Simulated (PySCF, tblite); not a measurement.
# C5H7NO, a complex of two parts: infrared bands, interaction energy, NMR shifts and spin-spin couplings, part 3 of 4

tblite 0.8.0 and PySCF 2.14.0. Atoms count from 0, parts from 1.

## 7. Counterpoise and decomposition: B3LYP-D4/def2-SVPD

Job settings and geometry (Å):

```
{"job": {"kind": "inter", "xc": "B3LYP", "basis": "def2-SVPD", "disp": "d4"}, "charge": 0, "multiplicity": 1, "parts": [{"atoms": "0-3", "charge": 0, "multiplicity": 1}, {"atoms": "4-13", "charge": 0, "multiplicity": 1}]}
N     -0.636081    -0.207183    -0.525254
C      0.455233    -0.586866    -0.245797
O      1.456205    -1.129331    -0.038805
H     -1.144216     0.656924    -0.471901
C     -3.762274     1.710384    -1.114549
C     -2.602074     2.271433    -0.454513
C     -1.641821     2.742044     0.091882
C     -0.482380     3.307836     0.749321
H     -4.667309     2.194257    -0.748146
H     -3.689931     1.865880    -2.190905
H     -3.827908     0.640496    -0.916438
H     -0.759449     4.230430     1.258236
H     -0.085139     2.607307     1.484147
H      0.293573     3.529434     0.016464
```

Level: B3LYP-D4/def2-SVPD interaction energy, counterpoise and uncorrected, gas phase.

Output:

```text
part 1, own basis, geometry of the cluster
coarse grid: 3856 points
cycle   1  E = -168.4456330623  dE =  5.924e-01  |g| = 6.937e-01  |ddm| = 3.212e+00
cycle   2  E = -168.1280745314  dE =  3.176e-01  |g| = 1.472e+00  |ddm| = 2.241e+00
cycle   3  E = -168.5207529569  dE = -3.927e-01  |g| = 2.846e-01  |ddm| = 1.439e+00
cycle   4  E = -168.5374917345  dE = -1.674e-02  |g| = 6.950e-02  |ddm| = 3.834e-01
cycle   5  E = -168.5385076587  dE = -1.016e-03  |g| = 1.411e-02  |ddm| = 7.530e-02
cycle   6  E = -168.5385567003  dE = -4.904e-05  |g| = 2.302e-03  |ddm| = 2.090e-02
cycle   7  E = -168.5385578824  dE = -1.182e-06  |g| = 2.396e-04  |ddm| = 2.110e-03
final grid: 38784 points
cycle   8  E = -168.5701603823  dE = -5.948e-06  |g| = 4.347e-03  |ddm| = 2.429e-02
cycle   9  E = -168.5701419133  dE =  1.847e-05  |g| = 1.049e-02  |ddm| = 1.240e-02
cycle  10  E = -168.5701640158  dE = -2.210e-05  |g| = 5.847e-04  |ddm| = 8.569e-03
cycle  11  E = -168.5701641029  dE = -8.716e-08  |g| = 1.116e-04  |ddm| = 7.042e-04
cycle  12  E = -168.5701641045  dE = -1.545e-09  |g| = 6.960e-05  |ddm| = 1.893e-04
cycle  13  E = -168.5701641054  dE = -9.215e-10  |g| = 8.918e-06  |ddm| = 1.022e-04
converged SCF energy = -168.5701641054

part 2, own basis, geometry of the cluster
coarse grid: 8064 points
cycle   1  E = -155.8008632291  dE =  3.297e-01  |g| = 3.680e-01  |ddm| = 9.096e+00
cycle   2  E = -155.8028178215  dE = -1.955e-03  |g| = 3.566e-01  |ddm| = 2.429e+00
cycle   3  E = -155.8404518689  dE = -3.763e-02  |g| = 2.450e-02  |ddm| = 8.016e-01
cycle   4  E = -155.8406102584  dE = -1.584e-04  |g| = 4.926e-03  |ddm| = 1.479e-01
cycle   5  E = -155.8406154724  dE = -5.214e-06  |g| = 2.460e-03  |ddm| = 4.872e-02
final grid: 77064 points
cycle   6  E = -155.8733963725  dE = -2.205e-05  |g| = 3.587e-03  |ddm| = 1.032e-01
cycle   7  E = -155.8733942688  dE =  2.104e-06  |g| = 4.610e-03  |ddm| = 2.035e-02
cycle   8  E = -155.8733995886  dE = -5.320e-06  |g| = 1.517e-03  |ddm| = 8.294e-03
cycle   9  E = -155.8734001749  dE = -5.864e-07  |g| = 4.954e-05  |ddm| = 1.870e-03
cycle  10  E = -155.8734001756  dE = -6.536e-10  |g| = 7.303e-06  |ddm| = 2.420e-04
converged SCF energy = -155.8734001756

part 1, own basis, relaxed alone
coarse grid: 3856 points
cycle   1  E = -168.4453278647  dE =  6.011e-01  |g| = 6.934e-01  |ddm| = 3.231e+00
cycle   2  E = -168.1372485750  dE =  3.081e-01  |g| = 1.457e+00  |ddm| = 2.246e+00
cycle   3  E = -168.5204845993  dE = -3.832e-01  |g| = 2.815e-01  |ddm| = 1.433e+00
cycle   4  E = -168.5368865347  dE = -1.640e-02  |g| = 6.802e-02  |ddm| = 3.824e-01
cycle   5  E = -168.5378611453  dE = -9.746e-04  |g| = 1.381e-02  |ddm| = 7.364e-02
cycle   6  E = -168.5379080428  dE = -4.690e-05  |g| = 2.223e-03  |ddm| = 2.077e-02
cycle   7  E = -168.5379091416  dE = -1.099e-06  |g| = 2.272e-04  |ddm| = 2.028e-03
final grid: 38784 points
cycle   8  E = -168.5697811635  dE = -5.240e-06  |g| = 4.860e-03  |ddm| = 2.641e-02
cycle   9  E = -168.5697581533  dE =  2.301e-05  |g| = 1.175e-02  |ddm| = 1.338e-02
cycle  10  E = -168.5697856386  dE = -2.749e-05  |g| = 6.141e-04  |ddm| = 9.407e-03
cycle  11  E = -168.5697857329  dE = -9.437e-08  |g| = 1.556e-04  |ddm| = 7.355e-04
cycle  12  E = -168.5697857369  dE = -3.931e-09  |g| = 6.306e-05  |ddm| = 2.517e-04
cycle  13  E = -168.5697857376  dE = -7.481e-10  |g| = 1.022e-05  |ddm| = 1.100e-04
converged SCF energy = -168.5697857376

part 2, own basis, relaxed alone
coarse grid: 8064 points
cycle   1  E = -155.8003363475  dE =  3.333e-01  |g| = 3.701e-01  |ddm| = 9.263e+00
cycle   2  E = -155.8022600875  dE = -1.924e-03  |g| = 3.586e-01  |ddm| = 2.483e+00
cycle   3  E = -155.8403239452  dE = -3.806e-02  |g| = 2.469e-02  |ddm| = 8.152e-01
cycle   4  E = -155.8404850623  dE = -1.611e-04  |g| = 5.005e-03  |ddm| = 1.511e-01
cycle   5  E = -155.8404904656  dE = -5.403e-06  |g| = 2.485e-03  |ddm| = 4.973e-02
final grid: 77064 points
cycle   6  E = -155.8732624255  dE = -2.342e-05  |g| = 3.507e-03  |ddm| = 1.420e-01
cycle   7  E = -155.8732617875  dE =  6.380e-07  |g| = 3.851e-03  |ddm| = 2.115e-02
cycle   8  E = -155.8732658840  dE = -4.096e-06  |g| = 9.363e-04  |ddm| = 7.981e-03
cycle   9  E = -155.8732661038  dE = -2.199e-07  |g| = 8.485e-05  |ddm| = 1.160e-03
cycle  10  E = -155.8732661057  dE = -1.823e-09  |g| = 1.035e-05  |ddm| = 3.044e-04
cycle  11  E = -155.8732661057  dE = -2.063e-11  |g| = 4.941e-06  |ddm| = 8.361e-05
converged SCF energy = -155.8732661057

cluster
final grid: 115848 points
cycle   1  E = -324.4489886757  dE = -8.249e-03  |g| = 4.139e-02  |ddm| = 2.479e+00
cycle   2  E = -324.4485953260  dE =  3.933e-04  |g| = 6.284e-02  |ddm| = 2.160e-01
cycle   3  E = -324.4493363190  dE = -7.410e-04  |g| = 2.224e-02  |ddm| = 8.606e-02
cycle   4  E = -324.4494464383  dE = -1.101e-04  |g| = 2.599e-03  |ddm| = 2.998e-02
cycle   5  E = -324.4494472116  dE = -7.733e-07  |g| = 1.752e-03  |ddm| = 5.053e-03
cycle   6  E = -324.4494478211  dE = -6.095e-07  |g| = 5.069e-04  |ddm| = 3.030e-03
cycle   7  E = -324.4494478752  dE = -5.410e-08  |g| = 2.164e-04  |ddm| = 1.057e-03
cycle   8  E = -324.4494478861  dE = -1.086e-08  |g| = 3.697e-05  |ddm| = 3.253e-04
cycle   9  E = -324.4494478864  dE = -3.463e-10  |g| = 6.634e-06  |ddm| = 7.684e-05
converged SCF energy = -324.4494478864

part 1 in the basis of the cluster
final grid: 115848 points
cycle   1  E = -168.5710469440  dE = -8.823e-04  |g| = 1.617e-03  |ddm| = 1.855e+00
cycle   2  E = -168.5710480034  dE = -1.059e-06  |g| = 7.687e-04  |ddm| = 6.550e-02
cycle   3  E = -168.5710479496  dE =  5.376e-08  |g| = 9.159e-04  |ddm| = 3.622e-03
cycle   4  E = -168.5710481200  dE = -1.704e-07  |g| = 2.335e-04  |ddm| = 1.147e-03
cycle   5  E = -168.5710481304  dE = -1.039e-08  |g| = 5.391e-05  |ddm| = 2.252e-04
cycle   6  E = -168.5710481310  dE = -5.418e-10  |g| = 4.375e-06  |ddm| = 6.415e-05
converged SCF energy = -168.5710481310

part 2 in the basis of the cluster
final grid: 115848 points
cycle   1  E = -155.8741948782  dE = -7.951e-04  |g| = 1.810e-03  |ddm| = 1.164e+00
cycle   2  E = -155.8741968329  dE = -1.955e-06  |g| = 7.694e-04  |ddm| = 4.856e-02
cycle   3  E = -155.8741969300  dE = -9.711e-08  |g| = 5.473e-04  |ddm| = 3.203e-03
cycle   4  E = -155.8741970087  dE = -7.871e-08  |g| = 7.630e-05  |ddm| = 1.334e-03
cycle   5  E = -155.8741970098  dE = -1.084e-09  |g| = 4.058e-05  |ddm| = 1.741e-04
cycle   6  E = -155.8741970102  dE = -4.082e-10  |g| = 7.627e-06  |ddm| = 9.315e-05
converged SCF energy = -155.8741970102

Interaction energy (kcal/mol)
  counterpoise       -4.842
  uncorrected        -5.897
  dispersion part    -2.205
  deformation        -0.318
  binding            -5.160

Decomposition of the uncorrected value (kcal/mol)
  electrostatic      -7.005
  Pauli               8.777
  orbital            -5.464
  dispersion         -2.205

Charge of each part in the cluster: -0.030 0.030
```

Wall time 23 s (1 thread of Intel Xeon 6975P-C, shared host); peak memory 0.78 GiB.

In short: -4.84 kcal/mol with counterpoise, basis-set superposition error 1.05.

## 8. Interaction energy: SCAN/aug-pcseg-1

Same as in step 7 but for these lines:

```diff
@@ -1,2 +1,2 @@
-{"job": {"kind": "inter", "xc": "B3LYP", "basis": "def2-SVPD", "disp": "d4"}, "charge": 0, "multiplicity": 1, "parts": [{"atoms": "0-3", "charge": 0, "multiplicity": 1}, {"atoms": "4-13", "charge": 0, "multiplicity": 1}]}
+{"job": {"kind": "inter", "xc": "SCAN", "basis": "aug-pcseg-1"}, "charge": 0, "multiplicity": 1, "parts": [{"atoms": "0-3", "charge": 0, "multiplicity": 1}, {"atoms": "4-13", "charge": 0, "multiplicity": 1}]}
 N     -0.636081    -0.207183    -0.525254
```

Level: SCAN/aug-pcseg-1 interaction energy, counterpoise and uncorrected, gas phase.

Output:

```text
part 1, own basis, geometry of the cluster
coarse grid: 17952 points
cycle   1  E = -168.5107878522  dE =  5.743e-01  |g| = 6.683e-01  |ddm| = 2.598e+00
cycle   2  E = -168.1206153419  dE =  3.902e-01  |g| = 1.556e+00  |ddm| = 1.517e+00
cycle   3  E = -168.5639845456  dE = -4.434e-01  |g| = 3.728e-01  |ddm| = 1.267e+00
cycle   4  E = -168.5930440729  dE = -2.906e-02  |g| = 9.427e-02  |ddm| = 3.473e-01
cycle   5  E = -168.5948656253  dE = -1.822e-03  |g| = 2.267e-02  |ddm| = 9.096e-02
cycle   6  E = -168.5949943962  dE = -1.288e-04  |g| = 4.858e-03  |ddm| = 2.567e-02
cycle   7  E = -168.5950005704  dE = -6.174e-06  |g| = 5.646e-04  |ddm| = 5.533e-03
final grid: 38784 points
cycle   8  E = -168.5908299933  dE = -2.384e-05  |g| = 1.501e-02  |ddm| = 3.696e-02
cycle   9  E = -168.5905307337  dE =  2.993e-04  |g| = 4.095e-02  |ddm| = 3.806e-02
cycle  10  E = -168.5908700928  dE = -3.394e-04  |g| = 3.175e-03  |ddm| = 3.077e-02
cycle  11  E = -168.5908725396  dE = -2.447e-06  |g| = 8.446e-04  |ddm| = 3.173e-03
cycle  12  E = -168.5908726755  dE = -1.359e-07  |g| = 1.373e-04  |ddm| = 6.539e-04
cycle  13  E = -168.5908726798  dE = -4.324e-09  |g| = 3.559e-05  |ddm| = 1.433e-04
cycle  14  E = -168.5908726801  dE = -3.085e-10  |g| = 4.636e-06  |ddm| = 3.423e-05
converged SCF energy = -168.5908726801

part 2, own basis, geometry of the cluster
coarse grid: 35552 points
cycle   1  E = -155.8190060062  dE =  2.740e-01  |g| = 4.227e-01  |ddm| = 9.937e+00
cycle   2  E = -155.8048041474  dE =  1.420e-02  |g| = 4.780e-01  |ddm| = 3.156e+00
cycle   3  E = -155.8715157718  dE = -6.671e-02  |g| = 3.229e-02  |ddm| = 1.183e+00
cycle   4  E = -155.8717970927  dE = -2.813e-04  |g| = 8.934e-03  |ddm| = 2.254e-01
cycle   5  E = -155.8718135052  dE = -1.641e-05  |g| = 4.908e-03  |ddm| = 6.173e-02
cycle   6  E = -155.8718191182  dE = -5.613e-06  |g| = 4.367e-04  |ddm| = 1.053e-02
final grid: 77064 points
cycle   7  E = -155.8581752917  dE = -5.464e-05  |g| = 7.417e-03  |ddm| = 2.858e-01
cycle   8  E = -155.8581705602  dE =  4.732e-06  |g| = 8.425e-03  |ddm| = 3.857e-02
cycle   9  E = -155.8581901066  dE = -1.955e-05  |g| = 1.299e-03  |ddm| = 1.754e-02
cycle  10  E = -155.8581904793  dE = -3.727e-07  |g| = 5.256e-04  |ddm| = 3.074e-03
cycle  11  E = -155.8581905514  dE = -7.206e-08  |g| = 6.108e-05  |ddm| = 9.646e-04
cycle  12  E = -155.8581905524  dE = -9.554e-10  |g| = 1.809e-05  |ddm| = 2.964e-04
converged SCF energy = -155.8581905524

part 1, own basis, relaxed alone
coarse grid: 17952 points
cycle   1  E = -168.5106883984  dE =  5.824e-01  |g| = 6.690e-01  |ddm| = 2.597e+00
cycle   2  E = -168.1324083859  dE =  3.783e-01  |g| = 1.539e+00  |ddm| = 1.495e+00
cycle   3  E = -168.5643850623  dE = -4.320e-01  |g| = 3.690e-01  |ddm| = 1.245e+00
cycle   4  E = -168.5928593399  dE = -2.847e-02  |g| = 9.309e-02  |ddm| = 3.437e-01
cycle   5  E = -168.5946445447  dE = -1.785e-03  |g| = 2.209e-02  |ddm| = 9.016e-02
cycle   6  E = -168.5947661879  dE = -1.216e-04  |g| = 4.679e-03  |ddm| = 2.512e-02
cycle   7  E = -168.5947719299  dE = -5.742e-06  |g| = 5.693e-04  |ddm| = 5.392e-03
final grid: 38784 points
cycle   8  E = -168.5905357573  dE = -2.493e-05  |g| = 1.462e-02  |ddm| = 3.753e-02
cycle   9  E = -168.5902582819  dE =  2.775e-04  |g| = 3.955e-02  |ddm| = 3.665e-02
cycle  10  E = -168.5905733325  dE = -3.151e-04  |g| = 3.269e-03  |ddm| = 2.968e-02
cycle  11  E = -168.5905759236  dE = -2.591e-06  |g| = 8.091e-04  |ddm| = 3.214e-03
cycle  12  E = -168.5905760479  dE = -1.243e-07  |g| = 1.329e-04  |ddm| = 6.189e-04
cycle  13  E = -168.5905760520  dE = -4.085e-09  |g| = 3.564e-05  |ddm| = 1.420e-04
cycle  14  E = -168.5905760523  dE = -3.093e-10  |g| = 4.323e-06  |ddm| = 3.469e-05
converged SCF energy = -168.5905760523

part 2, own basis, relaxed alone
coarse grid: 35552 points
cycle   1  E = -155.8184610770  dE =  2.774e-01  |g| = 4.243e-01  |ddm| = 1.004e+01
cycle   2  E = -155.8040810977  dE =  1.438e-02  |g| = 4.798e-01  |ddm| = 3.193e+00
cycle   3  E = -155.8713215994  dE = -6.724e-02  |g| = 3.248e-02  |ddm| = 1.199e+00
cycle   4  E = -155.8716070999  dE = -2.855e-04  |g| = 9.054e-03  |ddm| = 2.312e-01
cycle   5  E = -155.8716238350  dE = -1.674e-05  |g| = 5.007e-03  |ddm| = 5.968e-02
cycle   6  E = -155.8716294567  dE = -5.622e-06  |g| = 1.073e-03  |ddm| = 1.081e-02
final grid: 77064 points
cycle   7  E = -155.8580775551  dE = -4.997e-05  |g| = 7.867e-03  |ddm| = 2.819e-01
cycle   8  E = -155.8580583825  dE =  1.917e-05  |g| = 1.151e-02  |ddm| = 4.269e-02
cycle   9  E = -155.8580896539  dE = -3.127e-05  |g| = 4.368e-03  |ddm| = 2.533e-02
cycle  10  E = -155.8580947101  dE = -5.056e-06  |g| = 1.768e-04  |ddm| = 7.838e-03
cycle  11  E = -155.8580947175  dE = -7.467e-09  |g| = 5.424e-05  |ddm| = 4.904e-04
cycle  12  E = -155.8580947183  dE = -7.344e-10  |g| = 1.769e-05  |ddm| = 2.767e-04
converged SCF energy = -155.8580947183

cluster
final grid: 115848 points
cycle   1  E = -324.4575085050  dE = -8.403e-03  |g| = 4.982e-02  |ddm| = 3.772e+00
cycle   2  E = -324.4562545613  dE =  1.254e-03  |g| = 9.226e-02  |ddm| = 4.002e-01
cycle   3  E = -324.4579505083  dE = -1.696e-03  |g| = 3.110e-02  |ddm| = 1.517e-01
cycle   4  E = -324.4581755403  dE = -2.250e-04  |g| = 3.852e-03  |ddm| = 7.710e-02
cycle   5  E = -324.4581776203  dE = -2.080e-06  |g| = 2.190e-03  |ddm| = 9.612e-03
cycle   6  E = -324.4581785789  dE = -9.586e-07  |g| = 9.167e-04  |ddm| = 5.581e-03
cycle   7  E = -324.4581787761  dE = -1.972e-07  |g| = 2.859e-04  |ddm| = 2.311e-03
cycle   8  E = -324.4581787947  dE = -1.868e-08  |g| = 7.213e-05  |ddm| = 6.775e-04
cycle   9  E = -324.4581787961  dE = -1.324e-09  |g| = 1.175e-05  |ddm| = 2.902e-04
cycle  10  E = -324.4581787961  dE = -3.524e-11  |g| = 3.492e-06  |ddm| = 4.496e-05
converged SCF energy = -324.4581787961

part 1 in the basis of the cluster
final grid: 115848 points
cycle   1  E = -168.5917019536  dE = -8.295e-04  |g| = 1.156e-03  |ddm| = 2.157e+00
cycle   2  E = -168.5917021975  dE = -2.439e-07  |g| = 7.601e-04  |ddm| = 2.212e-02
cycle   3  E = -168.5917021617  dE =  3.586e-08  |g| = 9.067e-04  |ddm| = 2.877e-03
cycle   4  E = -168.5917023371  dE = -1.755e-07  |g| = 2.873e-04  |ddm| = 1.232e-03
cycle   5  E = -168.5917023531  dE = -1.592e-08  |g| = 9.305e-05  |ddm| = 3.863e-04
cycle   6  E = -168.5917023547  dE = -1.610e-09  |g| = 1.058e-05  |ddm| = 9.785e-05
cycle   7  E = -168.5917023547  dE = -2.538e-11  |g| = 1.628e-06  |ddm| = 2.229e-05
converged SCF energy = -168.5917023547

part 2 in the basis of the cluster
final grid: 115848 points
cycle   1  E = -155.8585507032  dE = -3.590e-04  |g| = 1.023e-03  |ddm| = 2.280e+00
cycle   2  E = -155.8585509984  dE = -2.952e-07  |g| = 4.639e-04  |ddm| = 3.119e-02
cycle   3  E = -155.8585510358  dE = -3.746e-08  |g| = 3.198e-04  |ddm| = 3.216e-03
cycle   4  E = -155.8585510643  dE = -2.851e-08  |g| = 1.048e-04  |ddm| = 1.129e-03
cycle   5  E = -155.8585510668  dE = -2.479e-09  |g| = 3.998e-05  |ddm| = 2.721e-04
cycle   6  E = -155.8585510672  dE = -4.105e-10  |g| = 6.703e-06  |ddm| = 1.093e-04
converged SCF energy = -155.8585510672

Interaction energy (kcal/mol)
  counterpoise       -4.973
  uncorrected        -5.720
  dispersion part     0.000
  deformation        -0.246
  binding            -5.220

Decomposition of the uncorrected value (kcal/mol)
  electrostatic      -7.333
  Pauli               7.307
  orbital            -5.694
  dispersion          0.000

Charge of each part in the cluster: -0.031 0.031
```

Run time: 54 s. Hardware: 1 thread of Intel Xeon 6975P-C, shared host; peak memory 0.91 GiB.

Counterpoise interaction energy: -4.97 kcal/mol.

(Continued in part 4 of 4.)
